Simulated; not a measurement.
# F: which structure wins at one pressure, part 3 of 3

Aim: bring F in several structures (fcc, bcc, hcp, beta tin, omega, sc) to one pressure and rank them by enthalpy. The pressure is set by scaling the first phase. Methods of the runs shown: LAPW. Companion runs by PAW are cited.

DFT LDA; a cell built from a prototype (fcc type), not taken from measurement. Earlier steps stand in the parts before.

### Step 6. Omega relaxed under pressure, LAPW

input.yaml

```yaml
crystal:
  lattice:
    - [2.9709204668, 0.0, 0.0]
    - [-1.4854602334, 2.5728925969, 0.0]
    - [0.0, 0.0, 1.4254474041]
  atoms:
    - { symbol: F, position: [0.0, 0.0, 0.0] }
    - { symbol: F, position: [0.3333333333, 0.6666666667, 0.5] }
    - { symbol: F, position: [0.6666666667, 0.3333333333, 0.5] }
kpoints:
  mp_grid: { grid: [11, 11, 16] }
scf:
  occupations: { method: fermi_dirac, width: 0.05 }
hamiltonian:
  xc: lda
  pseudopotentials: { kind: all_electron, lapw: { basis_error: 0.0005 } }
output:
  forces: true
  stress: true
  eigenvalues: true
relax:
  f_tol: 0.005
  max_steps: 12
  cell: { p_target: 670.0, stress_tol: 0.335 }
```

Command:

```sh
$ dft run input.yaml --threads 1 --pin off --max-ram 3584MiB --backend cpu --events-out ev --progress --plain --runs-dir out
```

The program printed:

```text
The last accepted step is kept in <dir> (removed where the run ends without a failure and the disk answers)
LAPW: plane waves up to 14.509 Å⁻¹, error target 5.0e-4 eV per atom; small_component_spin mean_spin; F in spheres of 0.691 Å, 9 of its electrons in bands, Dirac shells []
Engine: dft
Pseudopotentials: kind: all_electron
Pseudopotential: F, LAPW, valence charge 9, Koelling and Harmon's equation, gaussian nucleus
Functional definition: SPW92
  exchange = slater_x
  correlation = pw_c
Crystal: 3 atoms, lattice volume = 10.896 Å³
Basis set: ecut = 802.0764754298596 eV, 571 PW (Γ), exchange–correlation at level 2
Bands: 18, of which v1, the nominal top of the filled ones, is band 14 counted from 1 (13 counted from 0)
Symmetry: 24 space group operations
Space group: P6/mmm (ITA 191), of the structure as read, at distance tolerance 2.2e-5 Å
k-points: 144 of 1936
Non-local potential: F, projectors of the file, none
Initial density: superposition of atomic densities (chi_scale 0.1, normalization cell)
Initial wavefunctions: plane waves of lowest kinetic energy (no species holds an atomic orbital)
Functional: x = slater, c = lda
iter 1 solved again at ethr=3.78e-3 eV; its pass at ethr=1.00e-1 eV (dr2=1.02e0 eV) is discarded
SCF iter   1: F=—  HF=-8089.489906 eV  |F-HF|=—  |Δ(HF+E_count)|=         —  Δρ=1.74e-1  dr2=1.02e0  ethr=3.78e-3  ⟨swp⟩=2.0  Hψ=19126  notcnv=0
preconditioner: auto → none  [metal: Δε(μ)=0.012 eV  Ē_g=32.534 eV  σ=0.050 eV  W_gap=0.06  n_scr=6 (ndim 8)  ℏωp=51.6 eV  f_vac=0.000  D(μ)=1.41/eV (n_scr^D=14)  sad-step TF]
SCF iter   2: F=—  HF=-8088.368509 eV  |F-HF|=—  |Δ(HF+E_count)|=    1.12e0  Δρ=8.03e-2  dr2=2.15e-1  ethr=3.77e-3  ⟨swp⟩=2.0  Hψ=7926  notcnv=0  defer=1
SCF iter   3: F=—  HF=-8088.233052 eV  |F-HF|=—  |Δ(HF+E_count)|=   1.35e-1  Δρ=2.79e-2  dr2=7.53e-2  ethr=7.95e-4  ⟨swp⟩=2.1  Hψ=7933  notcnv=0
SCF iter   4: F=—  HF=-8088.224120 eV  |F-HF|=—  |Δ(HF+E_count)|=         —  Δρ=1.72e-2  dr2=2.74e-2  ethr=2.79e-4  ⟨swp⟩=3.0  Hψ=8342  notcnv=0
the basis was enlarged: its passes take 110.8 KiB over the memory plan, 1 of 1 planned eigensolver slots
SCF iter   5: F=—  HF=-8088.215348 eV  |F-HF|=—  |Δ(HF+E_count)|=   8.77e-3  Δρ=8.66e-3  dr2=7.27e-3  ethr=1.01e-4  ⟨swp⟩=2.0  Hψ=7387  notcnv=0
iter 6 solved again at ethr=1.06e-6 eV; its pass at ethr=2.69e-5 eV (dr2=2.87e-4 eV) is discarded
SCF iter   6: F=—  HF=-8088.212466 eV  |F-HF|=—  |Δ(HF+E_count)|=   2.88e-3  Δρ=1.76e-3  dr2=2.86e-4  ethr=1.06e-6  ⟨swp⟩=2.0  Hψ=12848  notcnv=0
SCF iter   7: F=—  HF=-8088.212351 eV  |F-HF|=—  |Δ(HF+E_count)|=   1.15e-4  Δρ=1.28e-4  dr2=1.02e-6  ethr=1.06e-6  ⟨swp⟩=2.0  Hψ=7306  notcnv=0
SCF iter   8: F=-8088.212351 eV  HF=-8088.212351 eV  |F-HF|=6.76e-9  |Δ(HF+E_count)|=   3.94e-7  Δρ=1.06e-5  dr2=8.97e-9  ethr=3.78e-9  ⟨swp⟩=2.5  Hψ=7455  notcnv=0
SCF 1 converged in 8 iterations: F = -8088.212351 eV  dr2 = 8.97e-9
relax step   1: F+E_penalty+E_count = -8088.21235065 eV  Δ(F+E_penalty+E_count) = +0.000e0 eV  max|allowed force component| = 1.110e-16 eV/Å  Δτ_max = 0.0000 Å  P = +670.221 GPa  Ω = 10.896 Å³  (8 SCF iters, accepted)
Crystal: 3 atoms, lattice volume = 10.898 Å³
Basis set: ecut = 801.9927739915581 eV, 571 PW (Γ), exchange–correlation at level 2
Initial density: handed on by an earlier stage of this run
Initial wavefunctions: those handed on with the density
iter 1 solved again at ethr=1.35e-8 eV; its pass at ethr=1.00e-1 eV (dr2=3.66e-6 eV) is discarded
SCF iter   1: F=—  HF=-8088.219499 eV  |F-HF|=—  |Δ(HF+E_count)|=         —  Δρ=8.77e-5  dr2=3.61e-7  ethr=1.35e-8  ⟨swp⟩=4.4  Hψ=13885  notcnv=0
preconditioner: auto → none  [metal: Δε(μ)=0.015 eV  Ē_g=32.084 eV  σ=0.050 eV  W_gap=0.08  n_scr=6 (ndim 8)  ℏωp=51.5 eV  f_vac=0.000  D(μ)=1.17/eV (n_scr^D=14)]
SCF iter   2: F=-8088.219499 eV  HF=-8088.219499 eV  |F-HF|=1.15e-7  |Δ(HF+E_count)|=   2.41e-7  Δρ=3.59e-5  dr2=8.03e-8  ethr=1.34e-9  ⟨swp⟩=2.0  Hψ=7305  notcnv=0
SCF 2 converged in 2 iterations: F = -8088.219499 eV  dr2 = 8.03e-8
relax step   2: F+E_penalty+E_count = -8088.21949879 eV  Δ(F+E_penalty+E_count) = -7.148e-3 eV  max|allowed force component| = 7.401e-17 eV/Å  Δτ_max = 0.0000 Å  P = +669.926 GPa  Ω = 10.898 Å³  (2 SCF iters, accepted)
Crystal: 3 atoms, lattice volume = 10.897 Å³
Basis set: ecut = 802.0249443862876 eV, 571 PW (Γ), exchange–correlation at level 2
iter 1 solved again at ethr=1.25e-8 eV; its pass at ethr=1.00e-1 eV (dr2=3.37e-6 eV) is discarded
SCF iter   1: F=—  HF=-8088.216761 eV  |F-HF|=—  |Δ(HF+E_count)|=         —  Δρ=1.09e-4  dr2=4.32e-7  ethr=1.25e-8  ⟨swp⟩=4.4  Hψ=13797  notcnv=0
preconditioner: auto → none  [metal: Δε(μ)=0.020 eV  Ē_g=32.086 eV  σ=0.050 eV  W_gap=0.10  n_scr=6 (ndim 8)  ℏωp=51.5 eV  f_vac=0.000  D(μ)=1.17/eV (n_scr^D=12)]
SCF iter   2: F=-8088.216760 eV  HF=-8088.216760 eV  |F-HF|=7.87e-8  |Δ(HF+E_count)|=   3.40e-7  Δρ=4.09e-5  dr2=6.64e-8  ethr=1.60e-9  ⟨swp⟩=2.0  Hψ=7305  notcnv=0
SCF 3 converged in 2 iterations: F = -8088.216760 eV  dr2 = 6.64e-8
relax step   3: F+E_penalty+E_count = -8088.21676011 eV  Δ(F+E_penalty+E_count) = +2.739e-3 eV  max|allowed force component| = 6.168e-18 eV/Å  Δτ_max = 0.0000 Å  P = +670.111 GPa  Ω = 10.897 Å³  (2 SCF iters, accepted)
iter 1 solved again at ethr=2.46e-10 eV; its pass at ethr=1.00e-1 eV (dr2=6.65e-8 eV) is discarded
SCF iter   1: F=—  HF=-8088.216760 eV  |F-HF|=—  |Δ(HF+E_count)|=         —  Δρ=4.09e-5  dr2=6.63e-8  ethr=2.46e-10  ⟨swp⟩=3.1  Hψ=11786  notcnv=0  reapply=1
SCF iter   2: F=-8088.216760 eV  HF=-8088.216760 eV  |F-HF|=2.18e-8  |Δ(HF+E_count)|=   4.45e-8  Δρ=1.70e-5  dr2=1.61e-8  ethr=2.45e-10  ⟨swp⟩=2.0  Hψ=7305  notcnv=0
SCF 4 converged in 2 iterations: F = -8088.216760 eV  dr2 = 1.61e-8
relax step   4: F+E_penalty+E_count = -8088.21675954 eV  Δ(F+E_penalty+E_count) = +5.757e-7 eV  max|allowed force component| = 7.401e-17 eV/Å  Δτ_max = 0.0000 Å  P = +670.113 GPa  Ω = 10.897 Å³  stress off target by 1.85e-1 GPa  SCF on the basis re-selected at this cell (its energy is not comparable with the rows above)  (2 SCF iters)
basis re-selected at this cell: Δ(F+E_penalty+E_count) = +5.757e-7 eV, ΔP = +0.002 GPa vs the last step (what re-selecting the basis moved, after the strain that the cell walked since its last selection, with what the two solves' SCF thresholds leave and, on support functions, any second-order correction that the steps lacked; it is no measure of the basis error at this ecutwfc). This SCF's stress stands 1.85e-1 GPa from its target on what of the cell is left free (relax.cell.stress_tol is 3.35e-1 GPa) and its largest allowed force component is 7.40e-17 eV/Å (relax.f_tol is 5.00e-3 eV/Å): within both
SCF converged after 2 iterations
Free energy (F): -8088.216760 eV
Harris-Foulkes:  -8088.216760 eV  (|F-HF|=2.18e-8)
Internal energy: -8088.206972 eV  (E = F + TS)
E sigma→0 (E₀):  -8088.211866 eV
Entropy (-TS):   -0.009788 eV (-3.263 meV/atom)
Fermi energy:    19.971604 eV
--- Per-component energies (eV) ---
  E_band       = -3629.282604
  E_kinetic    = 8204.090429
  E_xc         = -819.033359
  E_electrostatic = -15473.264042  (all electrons and nuclei)
  E_smearing   = -0.009788  (= −TS)
  E_closure    = 0.000000  (closes the sum)
  E_atoms      = -8097.199098  (free atoms, spherical and without spin; not in F)
  Σ components = -8088.216760   (vs F -8088.216760, Δ=0.00e0)
  Basis errors (estimates in eV, not in F): energy 2.1e-4 per atom: plane waves 2.0e-4 (1.2e-4 summed), levels above the bands 6.2e-247, relativity 7.3e-9, radial functions 4.3e-6, core shells 0.0e0; eigenvalues (radial functions only) 8.0e-7; not estimated: angular momenta, meshes, grids; target (lapw.basis_error) 5.0e-4; muffin-tin radii F 0.691 Å
--- Forces (eV/Å), atoms counted from 1 ---
  atom   1  F      0.00000000     0.00000000     0.00000000
  atom   2  F     -0.00000000     0.00000000     0.00000000
  atom   3  F     -0.00000000    -0.00000000     0.00000000
  max |Σ_I F_I| component: 2.78e-17 eV/Å
--- Stress (GPa, compression-positive) ---
      670.077145      -0.000000       0.000000
        0.000000     670.077145       0.000000
        0.000000       0.000000     670.184751
  P = ⅓ Tr σ = 670.1130 GPa (6701.130 kbar)
--- Band table (eV; the first three rows and the last of 144) ---
  k-point 0: bands = ["-631.7049", "-631.7049", "-630.7425", "-16.7316", "-7.1348", "-6.7735", "6.7063", "6.7063", "7.2926", "7.2926", "19.4672", "19.4672", "24.6842", "26.2837", "26.8113", "47.4934", "52.7699", "52.7699"]
  k-point 1: bands = ["-631.7049", "-631.7049", "-630.7425", "-16.5027", "-6.9424", "-6.5843", "6.9080", "6.9080", "7.5085", "7.5085", "19.5529", "19.5529", "23.7627", "25.6145", "26.1276", "47.6549", "52.6086", "52.6086"]
  k-point 2: bands = ["-631.7049", "-631.7049", "-630.7425", "-15.8176", "-6.3663", "-6.0187", "7.5028", "7.5028", "8.1491", "8.1491", "19.7896", "19.7896", "21.2691", "23.7602", "24.2456", "48.1221", "52.0319", "52.0319"]
  k-point 143: bands = ["-631.7049", "-631.7049", "-630.7424", "-0.6916", "-0.1044", "0.6553", "3.4404", "3.8159", "4.0310", "14.2892", "16.8808", "17.4939", "17.7176", "17.8912", "21.0985", "41.3992", "48.2388", "49.5539"]
--- Relaxed structure (3 steps of the walk, 3 accepted, 1 SCFs on fresh bases) ---
  F+E_penalty+E_count = -8088.21675954 eV   max|allowed force component| = 7.401e-17 eV/Å   (the final SCF, on the basis selected at the relaxed cell)
  cell:  # Å, volume = 10.8970 Å³
    - [2.971566145183223, 0.0, 0.0]
    - [-1.4857830725916115, 2.5734517707544686, 0.0]
    - [0.0, 0.0, 1.4249653356825713]
  atoms:
    - { symbol: F, position: [8.697808107538665e-36, -2.5991200563281663e-37, 0.0] }
    - { symbol: F, position: [0.3333333333333333, 0.6666666666666666, 0.5] }
    - { symbol: F, position: [0.6666666666666667, 0.3333333333333333, 0.5] }
```

Run time: 68 s. Hardware: 1 thread of Arm Neoverse V2, shared host; peak memory 0.48 GiB.

Relaxation path:

```tsv
step	energy from step 1 (eV/cell)	largest force component (eV/Å)	pressure (GPa)	volume (Å³)
1	0.0000	0.0000	670.22	10.90
2	-0.0071	0.0000	669.93	10.90
3	-0.0044	0.0000	670.11	10.90
4	-0.0044	0.0000	670.11	10.90
```

Step 1 is the start. Step 4 repeats the geometry before on a plane-wave basis chosen anew for that cell, so the energy can jump there without any move; the table keeps such jumps.

| input's cell | before | after | change |
| --- | --- | --- | --- |
| a (Å) | 2.971 | 2.972 | +0.0 % |
| b (Å) | 2.971 | 2.972 | +0.0 % |
| c (Å) | 1.425 | 1.425 | -0.0 % |
| volume (Å³/atom) | 3.63 | 3.63 | +0.0 % |

In short: pressure 670.11 GPa; no gap.

### Step 7. Sc relaxed under pressure, LAPW

input.yaml

```yaml
crystal:
  lattice:
    - [1.5749308054, 0.0, 0.0]
    - [0.0, 1.5749308054, 0.0]
    - [0.0, 0.0, 1.5749308054]
  atoms:
    - { symbol: F, position: [0.0, 0.0, 0.0] }
kpoints:
  mp_grid: { grid: [21, 21, 21] }
scf:
  occupations: { method: fermi_dirac, width: 0.05 }
hamiltonian:
  xc: lda
  pseudopotentials: { kind: all_electron, lapw: { basis_error: 0.0005 } }
output:
  forces: true
  stress: true
  eigenvalues: true
relax:
  f_tol: 0.005
  max_steps: 12
  cell: { p_target: 670.0, stress_tol: 0.335 }
```

Command:

```sh
$ dft run input.yaml --threads 1 --pin off --max-ram 3584MiB --backend cpu --events-out ev --progress --plain --runs-dir out
```

The program printed:

```text
The last accepted step is kept in <dir> (removed where the run ends without a failure and the disk answers)
LAPW: plane waves up to 13.156 Å⁻¹, error target 5.0e-4 eV per atom; small_component_spin mean_spin; F in spheres of 0.764 Å, 9 of its electrons in bands, Dirac shells []
Engine: dft
Pseudopotentials: kind: all_electron
Pseudopotential: F, LAPW, valence charge 9, Koelling and Harmon's equation, gaussian nucleus
Functional definition: SPW92
  exchange = slater_x
  correlation = pw_c
Crystal: 1 atoms, lattice volume = 3.906 Å³
Basis set: ecut = 659.4131676201138 eV, 147 PW (Γ), exchange–correlation at level 2
Bands: 9, of which v1, the nominal top of the filled ones, is band 5 counted from 1 (4 counted from 0)
Symmetry: 48 space group operations
Space group: Pm-3m (ITA 221), of the structure as read, at distance tolerance 1.6e-5 Å
k-points: 286 of 9261
Non-local potential: F, projectors of the file, none
Initial density: superposition of atomic densities (chi_scale 0.1, normalization cell)
Initial wavefunctions: plane waves of lowest kinetic energy (no species holds an atomic orbital)
Functional: x = slater, c = lda
iter 1 solved again at ethr=1.84e-3 eV; its pass at ethr=1.00e-1 eV (dr2=1.66e-1 eV) is discarded
SCF iter   1: F=—  HF=-2696.022604 eV  |F-HF|=—  |Δ(HF+E_count)|=         —  Δρ=1.00e-1  dr2=1.66e-1  ethr=1.84e-3  ⟨swp⟩=2.2  Hψ=18697  notcnv=0
preconditioner: auto → none  [metal: Δε(μ)=0.004 eV  Ē_g=47.642 eV  σ=0.050 eV  W_gap=0.02  n_scr=0 (ndim 8)  ℏωp=49.7 eV  f_vac=0.000  D(μ)=0.55/eV (n_scr^D=6)]
iter 2 solved again at ethr=1.46e-4 eV; its pass at ethr=1.84e-3 eV (dr2=1.31e-2 eV) is discarded
SCF iter   2: F=—  HF=-2695.721422 eV  |F-HF|=—  |Δ(HF+E_count)|=   3.01e-1  Δρ=2.73e-2  dr2=1.31e-2  ethr=1.46e-4  ⟨swp⟩=2.0  Hψ=13673  notcnv=0
SCF iter   3: F=—  HF=-2695.712613 eV  |F-HF|=—  |Δ(HF+E_count)|=   8.81e-3  Δρ=5.92e-3  dr2=6.46e-4  ethr=1.46e-4  ⟨swp⟩=2.0  Hψ=7699  notcnv=0  defer=1
SCF iter   4: F=—  HF=-2695.712357 eV  |F-HF|=—  |Δ(HF+E_count)|=   2.56e-4  Δρ=1.25e-4  dr2=1.73e-7  ethr=7.18e-6  ⟨swp⟩=2.0  Hψ=6468  notcnv=0
SCF iter   5: F=-2695.712357 eV  HF=-2695.712357 eV  |F-HF|=7.32e-10  |Δ(HF+E_count)|=   1.09e-7  Δρ=1.62e-5  dr2=1.49e-9  ethr=1.92e-9  ⟨swp⟩=2.9  Hψ=7285  notcnv=0
SCF 1 converged in 5 iterations: F = -2695.712357 eV  dr2 = 1.49e-9
relax step   1: F+E_penalty+E_count = -2695.71235668 eV  Δ(F+E_penalty+E_count) = +0.000e0 eV  max|allowed force component| = 0.000e0 eV/Å  Δτ_max = 0.0000 Å  P = +668.929 GPa  Ω = 3.906 Å³  (5 SCF iters, accepted)
Crystal: 1 atoms, lattice volume = 3.904 Å³
Basis set: ecut = 659.685124109543 eV, 147 PW (Γ), exchange–correlation at level 2
Initial density: handed on by an earlier stage of this run
Initial wavefunctions: those handed on with the density
iter 1 solved again at ethr=2.38e-9 eV; its pass at ethr=1.00e-1 eV (dr2=2.15e-7 eV) is discarded
SCF iter   1: F=—  HF=-2695.702262 eV  |F-HF|=—  |Δ(HF+E_count)|=         —  Δρ=1.19e-4  dr2=2.27e-7  ethr=2.38e-9  ⟨swp⟩=4.8  Hψ=14864  notcnv=0
preconditioner: auto → none  [metal: Δε(μ)=0.029 eV  Ē_g=46.858 eV  σ=0.050 eV  W_gap=0.14  n_scr=0 (ndim 8)  ℏωp=49.7 eV  f_vac=0.000  D(μ)=0.52/eV (n_scr^D=6)]
iter 2 solved again at ethr=2.34e-10 eV; its pass at ethr=2.38e-9 eV (dr2=2.11e-8 eV) is discarded
SCF iter   2: F=-2695.702261 eV  HF=-2695.702261 eV  |F-HF|=1.28e-8  |Δ(HF+E_count)|=   3.21e-7  Δρ=3.62e-5  dr2=2.11e-8  ethr=2.34e-10  ⟨swp⟩=2.0  Hψ=11500  notcnv=0
SCF 2 converged in 2 iterations: F = -2695.702261 eV  dr2 = 2.11e-8
relax step   2: F+E_penalty+E_count = -2695.70226139 eV  Δ(F+E_penalty+E_count) = +1.010e-2 eV  max|allowed force component| = 0.000e0 eV/Å  Δτ_max = 0.0000 Å  P = +670.327 GPa  Ω = 3.904 Å³  (2 SCF iters, accepted)
iter 1 solved again at ethr=2.34e-10 eV; its pass at ethr=1.00e-1 eV (dr2=2.11e-8 eV) is discarded
SCF iter   1: F=—  HF=-2695.702261 eV  |F-HF|=—  |Δ(HF+E_count)|=         —  Δρ=3.62e-5  dr2=2.11e-8  ethr=2.34e-10  ⟨swp⟩=3.0  Hψ=12226  notcnv=0
preconditioner: auto → none  [metal: Δε(μ)=0.029 eV  Ē_g=46.857 eV  σ=0.050 eV  W_gap=0.14  n_scr=0 (ndim 8)  ℏωp=49.7 eV  f_vac=0.000  D(μ)=0.52/eV (n_scr^D=6)]
SCF iter   2: F=-2695.702261 eV  HF=-2695.702261 eV  |F-HF|=3.97e-10  |Δ(HF+E_count)|=   6.72e-9  Δρ=1.48e-5  dr2=3.43e-9  ethr=2.34e-10  ⟨swp⟩=2.0  Hψ=6465  notcnv=0
SCF 3 converged in 2 iterations: F = -2695.702261 eV  dr2 = 3.43e-9
relax step   3: F+E_penalty+E_count = -2695.70226139 eV  Δ(F+E_penalty+E_count) = -5.259e-9 eV  max|allowed force component| = 0.000e0 eV/Å  Δτ_max = 0.0000 Å  P = +670.333 GPa  Ω = 3.904 Å³  stress off target by 3.33e-1 GPa  SCF on the basis re-selected at this cell (its energy is not comparable with the rows above)  (2 SCF iters)
basis re-selected at this cell: Δ(F+E_penalty+E_count) = -5.259e-9 eV, ΔP = +0.006 GPa vs the last step (what re-selecting the basis moved, after the strain that the cell walked since its last selection, with what the two solves' SCF thresholds leave and, on support functions, any second-order correction that the steps lacked; it is no measure of the basis error at this ecutwfc). This SCF's stress stands 3.33e-1 GPa from its target on what of the cell is left free (relax.cell.stress_tol is 3.35e-1 GPa) and its largest allowed force component is 0.00e0 eV/Å (relax.f_tol is 5.00e-3 eV/Å): within both
SCF converged after 2 iterations
Free energy (F): -2695.702261 eV
Harris-Foulkes:  -2695.702261 eV  (|F-HF|=3.97e-10)
Internal energy: -2695.698014 eV  (E = F + TS)
E sigma→0 (E₀):  -2695.700138 eV
Entropy (-TS):   -0.004248 eV (-4.248 meV/atom)
Fermi energy:    19.984487 eV
--- Per-component energies (eV) ---
  E_band       = -1220.169481
  E_kinetic    = 2737.782328
  E_xc         = -272.664581
  E_electrostatic = -5160.815761  (all electrons and nuclei)
  E_smearing   = -0.004248  (= −TS)
  E_closure    = 0.000000  (closes the sum)
  E_atoms      = -2699.066366  (free atoms, spherical and without spin; not in F)
  Σ components = -2695.702261   (vs F -2695.702261, Δ=0.00e0)
  Basis errors (estimates in eV, not in F): energy 1.7e-4 per atom: plane waves 1.7e-4 (9.8e-5 summed), levels above the bands 0.0e0, relativity 5.4e-9, radial functions 2.1e-7, core shells 0.0e0; eigenvalues (radial functions only) 9.3e-5; not estimated: angular momenta, meshes, grids; target (lapw.basis_error) 5.0e-4; muffin-tin radii F 0.764 Å
--- Forces (eV/Å), atoms counted from 1 ---
  atom   1  F     -0.00000000     0.00000000    -0.00000000
  max |Σ_I F_I| component: 9.86e-32 eV/Å
--- Stress (GPa, compression-positive) ---
      670.333171      -0.000000       0.000000
       -0.000000     670.333171       0.000000
        0.000000       0.000000     670.333171
  P = ⅓ Tr σ = 670.3332 GPa (6703.332 kbar)
--- Band table (eV; the first three rows and the last of 286) ---
  k-point 0: bands = ["-632.4700", "-17.1795", "19.1694", "19.1694", "19.1694", "43.1366", "54.3386", "54.3386", "84.1803"]
  k-point 1: bands = ["-632.4700", "-17.0775", "18.7085", "19.2119", "19.2119", "43.2554", "54.4649", "54.6849", "83.8595"]
  k-point 2: bands = ["-632.4700", "-16.7729", "17.4185", "19.3364", "19.3364", "43.5786", "54.8426", "55.6201", "82.9258"]
  k-point 285: bands = ["-632.4700", "3.4494", "10.3422", "10.3422", "10.4703", "43.3635", "44.0509", "44.0509", "51.6365"]
--- Relaxed structure (2 steps of the walk, 2 accepted, 1 SCFs on fresh bases) ---
  F+E_penalty+E_count = -2695.70226139 eV   max|allowed force component| = 0.000e0 eV/Å   (the final SCF, on the basis selected at the relaxed cell)
  cell:  # Å, volume = 3.9041 Å³
    - [1.5746061377748253, -3.0087757487922132e-36, 4.012354050806741e-36]
    - [-3.0087757487922132e-36, 1.5746061377748253, 0.0]
    - [4.012354050806741e-36, 0.0, 1.5746061377748253]
  atoms:
    - { symbol: F, position: [0.0, 0.0, 0.0] }
```

Run time: 21 s. Hardware: 1 thread of Arm Neoverse V2, shared host; peak memory 0.34 GiB.

The steps of the relaxation:

```tsv
step	energy from step 1 (eV/cell)	largest force component (eV/Å)	pressure (GPa)	volume (Å³)
1	0.0000	0.0000	668.93	3.91
2	0.0101	0.0000	670.33	3.90
3	0.0101	0.0000	670.33	3.90
```

Step 1 is the start. Step 3 repeats the geometry before on a plane-wave basis chosen anew for that cell, so the energy can jump there without any move; the table keeps such jumps.

| input's cell | before | after | change |
| --- | --- | --- | --- |
| a (Å) | 1.575 | 1.575 | -0.0 % |
| b (Å) | 1.575 | 1.575 | -0.0 % |
| c (Å) | 1.575 | 1.575 | -0.0 % |
| volume (Å³/atom) | 3.91 | 3.90 | -0.1 % |

Read from it: pressure 670.33 GPa; no gap.

### Step 8. The series in one table

Rows by PAW come from runs of the same series that aren't printed here.

Enthalpy per atom, H = F + pV at p = 670 GPa, from each method's lowest phase:

| method | start | space group, start → end | volume (Å³/atom) | pressure (GPa) | enthalpy (meV/atom) |
| --- | --- | --- | --- | --- | --- |
| LAPW | fcc | Fm-3m → Fm-3m | 3.588 | 670.0 | 91.5 |
| LAPW | bcc | Im-3m → Im-3m | 3.609 | 669.7 | 135.2 |
| LAPW | hcp | P6_3/mmc → P6_3/mmc | 3.603 | 670.0 | 194.6 |
| LAPW | beta tin | I4_1/amd → I4_1/amd | 3.819 | 670.1 | 1105.2 |
| LAPW | omega | P6/mmm → P6/mmm | 3.632 | 670.1 | 0.0 |
| LAPW | sc | Pm-3m → Pm-3m | 3.904 | 670.3 | 1506.3 |
| PAW | fcc | Fm-3m → Fm-3m | 3.588 | 670.2 | 84.4 |
| PAW | bcc | Im-3m → Im-3m | 3.609 | 670.2 | 132.3 |
| PAW | hcp | P6_3/mmc → P6_3/mmc | 3.603 | 670.0 | 188.4 |
| PAW | beta tin | I4_1/amd → I4_1/amd | 3.820 | 670.1 | 1107.4 |
| PAW | omega | P6/mmm → P6/mmm | 3.632 | 670.0 | 0.0 |
| PAW | sc | Pm-3m → Pm-3m | 3.906 | 670.1 | 1510.3 |

### Step 9. What came out

The summary covers parts 1 to 3.

| quantity | value |
| --- | --- |
| pressure | 670 GPa |
| lowest (LAPW) | omega, 91.5 meV/atom under fcc |
| lowest (PAW) | omega, 84.4 meV/atom under fcc |

**Reading.** By LAPW the order is omega < fcc < bcc < hcp < beta tin < sc. By PAW the order is omega < fcc < bcc < hcp < beta tin < sc. The methods agree on the lowest phase. Only these structures were tried, with electrons smeared by 0.05 eV and without vibrations, so the true ground state may be another. The k meshes differ between phases and weren't tested, which can move differences by some meV. F has an odd count of electrons, so a run without spin can force a false metal and spoil its energy.

At pressures up to 670 GPa the PAW spheres may overlap and frozen cores may not hold, so those PAW values are rough without an all-electron check.
